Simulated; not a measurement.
# Li3In: the cost of one run

Program: an electronic-structure code, driven from Python. Level of theory: DFT PBEsol, plane waves, PAW. These are calculated values, not measurements.

## (1) The structure

Li3In Fm-3m: It takes space group Fm-3m (No. 225, cubic). The conventional cell has a = 6.590 Å, b = 6.590 Å, c = 6.590 Å, α = 90.00°, β = 90.00°, γ = 90.00°. In (site symmetry m-3m) has 8 Li at 2.85 Å as nearest neighbours. Li (site symmetry m-3m) is surrounded by 8 Li at 2.85 Å. Li (site symmetry -43m) has 4 In at 2.85 Å and 4 Li at 2.85 Å as nearest neighbours.

Li3In Pm-3m: It takes space group Pm-3m (No. 221, cubic). The conventional cell has a = 4.530 Å, b = 4.530 Å, c = 4.530 Å, α = 90.00°, β = 90.00°, γ = 90.00°. In (site symmetry m-3m) is surrounded by 6 Li at 2.27 Å. Li (site symmetry 4/mmm) is surrounded by 2 In at 2.27 Å.

No structure file is read: the coordinates are typed or built in the script.

## (2) The code

transition_li3in.py

```python
"""Enthalpies of two structures of Li3In under pressure."""

import warnings

import dft as az
import numpy as np
from tabulate import tabulate


def fe3al(a_site, b_site, a):
    return (
        az.Lattice.fcc(a)
        .space_group(225)
        .atom(a_site, (0, 0, 0))
        .atom(b_site, (0.5, 0.5, 0.5))
        .atom(b_site, (0.25, 0.25, 0.25))
        .primitive()
    )


def reo3(A, B, a):
    return (
        az.Lattice.cubic(a)
        .space_group(221)
        .atom(A, (0, 0, 0))
        .atom(B, (0.5, 0, 0))
    )


def run_phase(name, crystal, pressure=0.0):
    calc = (
        crystal.calculation()
        .basis(550)
        .functional(az.Functional.PBESOL)
        .kpoints(spacing=0.27)
        .occupations("fermi_dirac", width=0.05)
    )
    calc = calc.relax(force_tolerance=0.01, max_steps=40, cell=True, pressure=pressure)
    return calc.run(threads=1)


def volume_per_atom(outcome):
    return abs(np.linalg.det(outcome.lattice.cell_ang)) / len(outcome.lattice.sites)

warnings.simplefilter("ignore", az.DeckWarning)

phases = {}
phases["Fe3Al"] = fe3al("In", "Li", 6.59)
phases["ReO3"] = reo3("In", "Li", 4.53)

# enthalpy per atom at each pressure
pressures = [0, 20, 40, 60]
enthalpy, volume = {name: [] for name in phases}, {name: [] for name in phases}
for p in pressures:
    for name, crystal in phases.items():
        o = run_phase(name, crystal, pressure=p)
        volume[name].append(volume_per_atom(o))
        enthalpy[name].append(o.report["energy_sigma0_ev"] / len(o.lattice.sites) + p * volume[name][-1] / 160.21766)
gap = np.array(enthalpy["ReO3"]) - np.array(enthalpy["Fe3Al"])
rows = [(p, va, vb, 1000 * d) for p, va, vb, d in zip(pressures, volume["Fe3Al"], volume["ReO3"], gap)]
print(tabulate(rows, headers=["P (GPa)", "V Fe3Al (A^3/atom)", "V ReO3 (A^3/atom)", "H(ReO3) - H(Fe3Al) (meV/atom)"], floatfmt=".4f", tablefmt="rst"))
crossings = [p0 - g0 * (p1 - p0) / (g1 - g0) for p0, p1, g0, g1 in zip(pressures, pressures[1:], gap, gap[1:]) if g0 * g1 < 0]
print("crossing near", [round(float(p), 1) for p in crossings], "GPa") if crossings else print("no crossing in this range")
```

## (3) Running it

On the command line:

```console
python transition_li3in.py
```

**Question.** How long does this script take on 1 thread of Arm Neoverse V2, shared host, and how much memory does it need?

About 83 s, with a peak of 0.54 GiB.
